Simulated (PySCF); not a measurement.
# CH₉BOSi₂: excited states

Aim: compute the excited states of CH₉BOSi₂ (`BC[SiH2]O[SiH3]`).

Computed with PySCF 2.14.0 and routines of our own; the level stands in each step. Atoms count from 0.

## 1. The system as given

14 atoms, charge 0, multiplicity 1; geometry from: GFN2-xTB.

## 2. Excited states: TDDFT CAM-B3LYP/def2-SVPD

Job settings and geometry (Å):

```
{"job": {"kind": "states", "xc": "CAM-B3LYP", "basis": "def2-SVPD", "tpa": true, "nstates": 6, "nquad": 5, "ntriplets": 0}, "charge": 0, "multiplicity": 1}
B     -1.594525     1.248586     0.197043
C     -1.696959    -0.290693     0.252919
Si    -0.308274    -0.980010    -0.873786
O      1.134215    -0.369899    -0.469453
Si     2.361940     0.186901     0.433087
H     -2.125072     1.843182    -0.661597
H     -0.964960     1.834334     0.992433
H     -1.544138    -0.716013     1.244376
H     -2.626834    -0.693124    -0.145199
H     -0.476172    -0.611982    -2.278449
H     -0.221194    -2.431310    -0.686087
H      3.120103     1.041528    -0.476500
H      1.816789     0.918521     1.574269
H      3.124403    -0.980493     0.874780
```

With the program's defaults for keys left out, this is: TDDFT CAM-B3LYP/def2-SVPD excited states, vertical, gas phase, two-photon moments by quadratic response.

Launch:

```console
OMP_NUM_THREADS=1 python excited_run.py task.json out
```

The driver reads the jobs from task.json and runs them one after another.

What it wrote:

```text
coarse grid: 12088 points
cycle   1  E = -722.0718037943  dE =  2.744e-01  |g| = 7.592e-01  |ddm| = 4.639e+00
cycle   2  E = -721.9861340689  dE =  8.567e-02  |g| = 1.035e+00  |ddm| = 1.730e+00
cycle   3  E = -722.1845241973  dE = -1.984e-01  |g| = 7.448e-02  |ddm| = 9.158e-01
cycle   4  E = -722.1855998548  dE = -1.076e-03  |g| = 3.446e-02  |ddm| = 1.614e-01
cycle   5  E = -722.1859057722  dE = -3.059e-04  |g| = 5.002e-03  |ddm| = 4.828e-02
cycle   6  E = -722.1859133587  dE = -7.586e-06  |g| = 9.216e-04  |ddm| = 1.362e-02
final grid: 105824 points
cycle   7  E = -722.2905446195  dE = -1.593e-05  |g| = 2.812e-03  |ddm| = 4.298e-02
cycle   8  E = -722.2905446547  dE = -3.521e-08  |g| = 2.974e-03  |ddm| = 7.118e-03
cycle   9  E = -722.2905466955  dE = -2.041e-06  |g| = 3.130e-04  |ddm| = 3.130e-03
cycle  10  E = -722.2905467128  dE = -1.729e-08  |g| = 1.503e-04  |ddm| = 5.397e-04
cycle  11  E = -722.2905467175  dE = -4.674e-09  |g| = 1.995e-05  |ddm| = 2.206e-04
cycle  12  E = -722.2905467177  dE = -1.505e-10  |g| = 4.734e-06  |ddm| = 6.154e-05
converged SCF energy = -722.2905467177

Singlet excitations
state   eV       nm        f     d(h-e)  d(exc)  Lambda  PR(NTO)  |dmu|/D   mu/D   delta(TPA)   sigma/GM   main configurations
  1   5.9893   207.0   0.01913   0.284   2.446   0.500   1.031    0.862    1.520       15.26      0.201   H-2->L 0.64, H->L 0.26
  2   6.0231   205.8   0.02729   0.467   2.529   0.474   1.036    1.469    1.979       27.78      0.369   H->L 0.39, H-3->L 0.30, H-2->L 0.19
  3   6.7400   184.0   0.01052   1.575   3.368   0.352   1.059    5.408    5.524       10.63      0.177   H-1->L 0.79
  4   6.9888   177.4   0.02497   1.318   3.305   0.455   1.196    4.584    4.808       16.63      0.298   H-3->L 0.29, H->L 0.27, H-5->L 0.16
  5   7.6421   162.2   0.02622   0.447   3.102   0.407   1.438    1.631    1.938       34.98      0.749   H->L+1 0.41, H-1->L+1 0.18
  6   7.7145   160.7   0.00461   1.044   3.340   0.409   1.314                                            H-1->L+1 0.41, H->L+1 0.17, H-1->L+2 0.10
```

It took 59 s on 1 thread of Arm Neoverse N1, shared host; peak memory 0.68 GiB.

The fields below are evaluated on a grid from the run's orbitals.

Frontier orbitals at CAM-B3LYP/def2-SVPD, with the share of their density that lies nearest to each atom:

```tsv
orbital	energy (eV)	lies on
HOMO	-9.80	O3 25 %; C1 21 %; H10 17 %
LUMO	-0.32	B0 40 %; H5, H6 about 15 % each
```

ELF in a plane through or near 4 of the atoms.

Ten even steps from ' ' (0.00) to '@' (1.00):
```
                                                        
                                                        
                                                        
                            ::++==::                    
                          ==@@@@@@%%::                  
                ::--..    **@@@@@@@@==....              
            ..::++##++    ==@@@@@@##--====::            
          ::--==++**==      --##--%%--==++::            
        ..==++..  ..::..      ::--..::==::              
        ..--::==##..++**++..  --##%%##==..              
        ..==++    ==##++%%++::++%%##++**##**::          
        ::++++::::**%%++%%..--==--##++##@@@@++          
        ::==--....==####**..##**..==::--####::          
                  ..::..::--....::..                    
                        ++@@@@@@##..                    
                      ..##@@@@@@##..                    
                        ==%%%%##==                      
                            ..                          
                                                        
                                                        
```
The map spans 11.7 Å across and 10.2 Å up, centred on the molecule. Atoms in the plane (x, y in Å): B0 (1.6, 1.3), Si2 (0.4, -1.3), O3 (-1.1, -0.6), Si4 (-2.4, 0.3).

log10 of the density (e/Å³) in the same plane.

Values, 10 rows by 14 columns:
```
-4.0 -4.0 -4.0 -4.0 -4.0 -4.0 -4.0 -4.0 -4.0 -4.0 -4.0 -4.0 -4.0 -4.0
-4.0 -4.0 -4.0 -4.0 -4.0 -4.0 -3.6 -3.1 -2.9 -3.2 -3.7 -4.0 -4.0 -4.0
-4.0 -4.0 -3.5 -2.8 -2.4 -2.6 -2.4 -1.6 -1.1 -1.6 -2.3 -3.2 -4.0 -4.0
-4.0 -3.5 -2.4 -1.6 -1.1 -1.4 -2.0 -0.9  0.0 -0.4 -1.2 -2.4 -3.6 -4.0
-4.0 -2.8 -1.6 -0.6 -0.1 -0.7 -1.4 -1.4 -0.4  0.0 -0.9 -2.2 -3.4 -4.0
-3.9 -2.7 -1.5 -0.6 -0.2  0.5  0.3 -0.5 -0.2 -0.2 -0.7 -1.9 -3.3 -4.0
-4.0 -3.0 -2.1 -1.5 -1.2 -0.2 -0.1  1.5 -0.1 -1.0 -1.3 -2.2 -3.6 -4.0
-4.0 -4.0 -3.4 -3.0 -2.8 -2.1 -1.0 -0.4 -0.8 -2.0 -2.8 -3.6 -4.0 -4.0
-4.0 -4.0 -4.0 -4.0 -3.9 -2.9 -2.0 -1.6 -1.9 -2.8 -3.9 -4.0 -4.0 -4.0
-4.0 -4.0 -4.0 -4.0 -4.0 -4.0 -3.3 -3.1 -3.3 -3.9 -4.0 -4.0 -4.0 -4.0
```
The map spans 11.7 Å across and 10.2 Å up, centred on the molecule. Atoms in the plane (x, y in Å): B0 (1.6, 1.3), Si2 (0.4, -1.3), O3 (-1.1, -0.6), Si4 (-2.4, 0.3).

On the surface of density 0.002 e/bohr³ the electrostatic potential runs from -0.38 V near O3 to 1.46 V near Si4.

## 3. Excited states: TDDFT CAM-B3LYP/aug-cc-pVDZ

Settings changed since step 2:

```diff
@@ -1,2 +1,2 @@
-{"job": {"kind": "states", "xc": "CAM-B3LYP", "basis": "def2-SVPD", "tpa": true, "nstates": 6, "nquad": 5, "ntriplets": 0}, "charge": 0, "multiplicity": 1}
+{"job": {"kind": "states", "xc": "CAM-B3LYP", "basis": "aug-cc-pVDZ", "tpa": true, "nstates": 6, "nquad": 5, "ntriplets": 0, "frozen_core": false, "scf": {"diis": false, "max_cycle": 87}}, "charge": 0, "multiplicity": 1}
 B     -1.594525     1.248586     0.197043
```

Method: TDDFT CAM-B3LYP/aug-cc-pVDZ excited states, vertical, gas phase, two-photon moments by quadratic response.

What it wrote:

```text
final grid: 105824 points
cycle   1  E = -722.4475437427  dE =  3.526e-01  |g| = 7.762e-01  |ddm| = 1.122e+01
cycle   2  E = -722.3524562377  dE =  9.509e-02  |g| = 1.069e+00  |ddm| = 3.127e+00
cycle   3  E = -722.2301427909  dE =  1.223e-01  |g| = 1.381e+00  |ddm| = 3.565e+00
cycle   4  E = -721.6425552100  dE =  5.876e-01  |g| = 2.122e+00  |ddm| = 4.917e+00
cycle   5  E = -721.2599584654  dE =  3.826e-01  |g| = 2.632e+00  |ddm| = 6.474e+00
cycle   6  E = -713.9186750509  dE =  7.341e+00  |g| = 4.004e+00  |ddm| = 5.303e+01
cycle   7  E = -656.0822519452  dE =  5.784e+01  |g| = 1.453e+01  |ddm| = 6.152e+01
cycle   8  E = -530.9797389751  dE =  1.251e+02  |g| = 1.307e+01  |ddm| = 1.443e+02
cycle   9  E = -552.9583852245  dE = -2.198e+01  |g| = 1.043e+01  |ddm| = 3.136e+02
cycle  10  E = -456.2206454524  dE =  9.674e+01  |g| = 1.382e+01  |ddm| = 4.266e+02
[... 67 cycles left out ...]
cycle  78  E = -481.7248499854  dE = -6.750e+01  |g| = 1.329e+01  |ddm| = 7.339e+02
cycle  79  E = -414.2239491243  dE =  6.750e+01  |g| = 1.168e+01  |ddm| = 7.339e+02
cycle  80  E = -481.7248499854  dE = -6.750e+01  |g| = 1.329e+01  |ddm| = 7.339e+02
cycle  81  E = -414.2239491243  dE =  6.750e+01  |g| = 1.168e+01  |ddm| = 7.339e+02
cycle  82  E = -481.7248499854  dE = -6.750e+01  |g| = 1.329e+01  |ddm| = 7.339e+02
cycle  83  E = -414.2239491243  dE =  6.750e+01  |g| = 1.168e+01  |ddm| = 7.339e+02
cycle  84  E = -481.7248499854  dE = -6.750e+01  |g| = 1.329e+01  |ddm| = 7.339e+02
cycle  85  E = -414.2239491243  dE =  6.750e+01  |g| = 1.168e+01  |ddm| = 7.339e+02
cycle  86  E = -481.7248499854  dE = -6.750e+01  |g| = 1.329e+01  |ddm| = 7.339e+02
cycle  87  E = -414.2239491243  dE =  6.750e+01  |g| = 1.168e+01  |ddm| = 7.339e+02
SCF not converged, last energy = -414.2239491243
```

It took 3.2 min on 1 thread of Arm Neoverse N1, shared host; peak memory 0.8 GiB.

Diagnosis: The SCF swings between two densities 67.50 Eh apart: plain iteration without DIIS overshoots. Cure: turn DIIS on. Numbers printed on the way are no properties of the molecule.

## 4. Excited states: TDDFT CAM-B3LYP/6-31G in chloroform

Settings changed since step 3:

```diff
@@ -1,2 +1,2 @@
-{"job": {"kind": "states", "xc": "CAM-B3LYP", "basis": "aug-cc-pVDZ", "tpa": true, "nstates": 6, "nquad": 5, "ntriplets": 0, "frozen_core": false, "scf": {"diis": false, "max_cycle": 87}}, "charge": 0, "multiplicity": 1}
+{"job": {"kind": "states", "xc": "CAM-B3LYP", "basis": "6-31G", "tpa": true, "nstates": 6, "nquad": 5, "ntriplets": 0, "solvent": "chloroform", "grid": 4}, "charge": 0, "multiplicity": 1}
 B     -1.594525     1.248586     0.197043
```

With the program's defaults for keys left out, this is: TDDFT CAM-B3LYP/6-31G excited states, vertical, IEF-PCM chloroform (non-equilibrium response), two-photon moments by quadratic response.

What it wrote:

```text
coarse grid: 12088 points
cycle   1  E = -722.3287580852  dE =  4.355e-01  |g| = 7.827e-01  |ddm| = 3.137e+00
cycle   2  E = -722.2413947744  dE =  8.736e-02  |g| = 1.062e+00  |ddm| = 1.465e+00
cycle   3  E = -722.4517840123  dE = -2.104e-01  |g| = 7.018e-02  |ddm| = 8.858e-01
cycle   4  E = -722.4528473061  dE = -1.063e-03  |g| = 3.239e-02  |ddm| = 9.707e-02
cycle   5  E = -722.4531202819  dE = -2.730e-04  |g| = 4.426e-03  |ddm| = 3.212e-02
cycle   6  E = -722.4531275451  dE = -7.263e-06  |g| = 6.108e-04  |ddm| = 7.273e-03
final grid: 284184 points
cycle   7  E = -722.3932022955  dE = -4.757e-06  |g| = 2.501e-03  |ddm| = 8.407e-03
cycle   8  E = -722.3932025723  dE = -2.767e-07  |g| = 2.429e-03  |ddm| = 4.584e-03
cycle   9  E = -722.3932040838  dE = -1.512e-06  |g| = 1.375e-04  |ddm| = 2.003e-03
cycle  10  E = -722.3932040878  dE = -3.951e-09  |g| = 1.054e-04  |ddm| = 2.370e-04
cycle  11  E = -722.3932040901  dE = -2.344e-09  |g| = 1.858e-05  |ddm| = 9.903e-05
cycle  12  E = -722.3932040903  dE = -1.405e-10  |g| = 2.249e-06  |ddm| = 3.277e-05
converged SCF energy = -722.3932040903

Singlet excitations
state   eV       nm        f     d(h-e)  d(exc)  Lambda  PR(NTO)  |dmu|/D   mu/D   delta(TPA)   sigma/GM   main configurations
  1   6.0826   203.8   0.06446   0.969   2.670   0.453   1.046    3.582    4.233       97.31      1.319   H->L 0.67, H-3->L 0.17
  2   6.2152   199.5   0.00104   0.271   2.194   0.520   1.003    1.082    1.352        4.48      0.063   H-2->L 0.76, H-3->L 0.16
  3   6.7302   184.2   0.01085   1.742   3.332   0.335   1.047    6.687    6.720       15.23      0.253   H-1->L 0.80
  4   6.9628   178.1   0.01008   1.362   3.141   0.458   1.175    5.282    5.581       22.47      0.399   H-3->L 0.35, H->L 0.26, H-5->L 0.11
  5   7.6717   161.6   0.03356   0.643   3.058   0.443   1.216    2.781    3.213       60.47      1.304   H->L+1 0.69, H-1->L+1 0.12
  6   7.7413   160.2   0.00052   1.053   3.238   0.455   1.120                                            H-1->L+1 0.74, H->L+1 0.10
```

It took 25 s on 1 thread of Arm Neoverse N1, shared host; peak memory 0.53 GiB.

## 5. Excited states: TDDFT CAM-B3LYP/def2-SVP

Settings changed since step 4:

```diff
@@ -1,2 +1,2 @@
-{"job": {"kind": "states", "xc": "CAM-B3LYP", "basis": "6-31G", "tpa": true, "nstates": 6, "nquad": 5, "ntriplets": 0, "solvent": "chloroform", "grid": 4}, "charge": 0, "multiplicity": 1}
+{"job": {"kind": "states", "xc": "CAM-B3LYP", "basis": "def2-SVP", "tpa": true, "nstates": 6, "nquad": 5, "ntriplets": 0, "scf": {"damp": 0.9, "max_cycle": 74}}, "charge": 0, "multiplicity": 1}
 B     -1.594525     1.248586     0.197043
```

Level: TDDFT CAM-B3LYP/def2-SVP excited states, vertical, gas phase, two-photon moments by quadratic response.

What it wrote:

```text
damping 0.90 in the first 6 cycles
final grid: 105824 points
cycle   1  E = -722.1616082043  dE =  2.815e-01  |g| = 7.610e-01  |ddm| = 3.437e+00
cycle   2  E = -722.2052400961  dE = -4.363e-02  |g| = 5.920e-01  |ddm| = 1.241e-01
cycle   3  E = -722.2317359198  dE = -2.650e-02  |g| = 4.613e-01  |ddm| = 9.910e-02
cycle   4  E = -722.2478384376  dE = -1.610e-02  |g| = 3.611e-01  |ddm| = 7.899e-02
cycle   5  E = -722.2576920041  dE = -9.854e-03  |g| = 2.847e-01  |ddm| = 6.304e-02
cycle   6  E = -722.2560664504  dE =  1.626e-03  |g| = 3.323e-01  |ddm| = 5.057e-01
cycle   7  E = -722.2434022465  dE =  1.266e-02  |g| = 4.305e-01  |ddm| = 5.222e-01
cycle   8  E = -722.2762791873  dE = -3.288e-02  |g| = 1.445e-02  |ddm| = 2.879e-01
cycle   9  E = -722.2763285995  dE = -4.941e-05  |g| = 4.934e-03  |ddm| = 1.757e-02
cycle  10  E = -722.2763349759  dE = -6.376e-06  |g| = 9.227e-04  |ddm| = 5.681e-03
cycle  11  E = -722.2763352372  dE = -2.613e-07  |g| = 1.587e-04  |ddm| = 1.425e-03
cycle  12  E = -722.2763352508  dE = -1.358e-08  |g| = 4.907e-05  |ddm| = 3.363e-04
cycle  13  E = -722.2763352520  dE = -1.176e-09  |g| = 1.011e-05  |ddm| = 1.058e-04
cycle  14  E = -722.2763352520  dE = -8.959e-11  |g| = 2.878e-06  |ddm| = 2.897e-05
converged SCF energy = -722.2763352520

Singlet excitations
state   eV       nm        f     d(h-e)  d(exc)  Lambda  PR(NTO)  |dmu|/D   mu/D   delta(TPA)   sigma/GM   main configurations
  1   6.0268   205.7   0.00843   0.186   2.288   0.523   1.013    0.503    0.978        7.95      0.106   H-2->L 0.82, H->L 0.10
  2   6.0719   204.2   0.03771   0.702   2.529   0.472   1.035    2.274    2.797       47.52      0.642   H->L 0.53, H-3->L 0.32
  3   6.8273   181.6   0.01462   1.711   3.296   0.354   1.040    6.043    6.159       14.72      0.251   H-1->L 0.74, H-3->L 0.10
  4   7.0988   174.7   0.02332   1.844   3.413   0.453   1.085    6.606    6.796       27.66      0.511   H->L 0.30, H-3->L 0.27, H-1->L 0.17
  5   7.9926   155.1   0.02408   0.318   2.907   0.459   1.634    1.132    1.619       28.10      0.658   H->L+1 0.39, H-1->L+1 0.20, H-4->L 0.15
  6   8.0558   153.9   0.00361   0.920   3.064   0.477   1.301                                            H-1->L+1 0.47, H->L+1 0.29
```

Run time: 33 s. Hardware: 1 thread of Arm Neoverse N1, shared host; peak memory 0.59 GiB.

Despite heavy damping, the SCF converged in 14 cycles.

## 6. Excited states: TDDFT B3LYP/6-31G

Settings changed since step 5:

```diff
@@ -1,2 +1,2 @@
-{"job": {"kind": "states", "xc": "CAM-B3LYP", "basis": "def2-SVP", "tpa": true, "nstates": 6, "nquad": 5, "ntriplets": 0, "scf": {"damp": 0.9, "max_cycle": 74}}, "charge": 0, "multiplicity": 1}
+{"job": {"kind": "states", "xc": "B3LYP", "basis": "6-31G", "tpa": true, "nstates": 10, "nquad": 5, "ntriplets": 0, "grid": 0, "scf": {"max_cycle": 2}}, "charge": 0, "multiplicity": 1}
 B     -1.594525     1.248586     0.197043
```

With the program's defaults for keys left out, this is: TDDFT B3LYP/6-31G excited states, vertical, gas phase, two-photon moments by quadratic response.

What it wrote:

```text
final grid: 12088 points
cycle   1  E = -722.4113357102  dE =  3.932e-01  |g| = 8.753e-01  |ddm| = 3.229e+00
cycle   2  E = -722.0495442154  dE =  3.618e-01  |g| = 1.595e+00  |ddm| = 2.262e+00
SCF not converged, last energy = -722.0495442154
```

Run time: 0.76 s. Hardware: 1 thread of Arm Neoverse N1, shared host; peak memory 0.48 GiB.

Diagnosis: The cap of 2 cycles ended the SCF at a gradient of 1.6e+00. The remedy is to raise the cap. Numbers printed on the way are no properties of the molecule.

## 7. Excited states: TDDFT BHandHLYP/def2-SVPD in methanol

Settings changed since step 6:

```diff
@@ -1,2 +1,2 @@
-{"job": {"kind": "states", "xc": "B3LYP", "basis": "6-31G", "tpa": true, "nstates": 10, "nquad": 5, "ntriplets": 0, "grid": 0, "scf": {"max_cycle": 2}}, "charge": 0, "multiplicity": 1}
+{"job": {"kind": "states", "xc": "BHandHLYP", "basis": "def2-SVPD", "tpa": true, "nstates": 6, "nquad": 5, "ntriplets": 0, "solvent": "methanol"}, "charge": 0, "multiplicity": 1}
 B     -1.594525     1.248586     0.197043
```

Level: TDDFT BHandHLYP/def2-SVPD excited states, vertical, IEF-PCM methanol (non-equilibrium response), two-photon moments by quadratic response.

What it wrote:

```text
coarse grid: 12088 points
cycle   1  E = -722.1187029086  dE =  2.410e-01  |g| = 6.879e-01  |ddm| = 4.490e+00
cycle   2  E = -722.0873439120  dE =  3.136e-02  |g| = 8.192e-01  |ddm| = 1.640e+00
cycle   3  E = -722.2137458540  dE = -1.264e-01  |g| = 6.245e-02  |ddm| = 8.035e-01
cycle   4  E = -722.2144982492  dE = -7.524e-04  |g| = 2.803e-02  |ddm| = 1.330e-01
cycle   5  E = -722.2147054638  dE = -2.072e-04  |g| = 3.604e-03  |ddm| = 4.406e-02
cycle   6  E = -722.2147096105  dE = -4.147e-06  |g| = 6.774e-04  |ddm| = 1.093e-02
final grid: 105824 points
cycle   7  E = -722.2813461006  dE = -9.655e-06  |g| = 2.044e-03  |ddm| = 4.406e-02
cycle   8  E = -722.2813463789  dE = -2.783e-07  |g| = 1.906e-03  |ddm| = 5.491e-03
cycle   9  E = -722.2813472698  dE = -8.910e-07  |g| = 1.673e-04  |ddm| = 2.201e-03
cycle  10  E = -722.2813472747  dE = -4.878e-09  |g| = 1.158e-04  |ddm| = 4.287e-04
cycle  11  E = -722.2813472775  dE = -2.782e-09  |g| = 1.446e-05  |ddm| = 1.442e-04
cycle  12  E = -722.2813472776  dE = -7.822e-11  |g| = 3.414e-06  |ddm| = 4.499e-05
converged SCF energy = -722.2813472776

Singlet excitations
state   eV       nm        f     d(h-e)  d(exc)  Lambda  PR(NTO)  |dmu|/D   mu/D   delta(TPA)   sigma/GM   main configurations
  1   6.2352   198.8   0.06171   0.871   2.637   0.480   1.051    3.137    3.854       58.08      0.827   H->L 0.67, H-2->L 0.10, H-3->L 0.09
  2   6.3491   195.3   0.00125   0.232   2.276   0.488   1.006    0.883    1.035        1.98      0.029   H-2->L 0.62, H-3->L 0.25
  3   7.1564   173.2   0.02248   1.331   3.252   0.369   1.081    4.994    5.177       17.26      0.324   H-1->L 0.61, H-3->L 0.10, H->L 0.09
  4   7.4077   167.4   0.04177   1.356   3.401   0.424   1.193    5.019    5.282       23.34      0.469   H-1->L 0.26, H-3->L 0.19, H->L 0.17
  5   8.0104   154.8   0.03596   0.473   3.166   0.389   1.487    1.852    2.442       59.80      1.406   H->L+1 0.45, H->L+2 0.10
  6   8.1508   152.1   0.00759   1.068   3.370   0.394   1.406                                            H-1->L+1 0.42, H-1->L+2 0.15
```

Run time: 44 s. Hardware: 1 thread of Arm Neoverse N1, shared host; peak memory 0.68 GiB.

## 8. Outcome

```
                             quantity                               value
surface potential, least and greatest                  -0.38 V and 1.46 V
                                 runs  2 failed, 0 ended on unsound input
```

In words: By nearest atom (CAM-B3LYP/def2-SVPD), the HOMO sits on O3 25 %; C1 21 % and the LUMO on B0 40 %; H5, H6 about 15 % each.
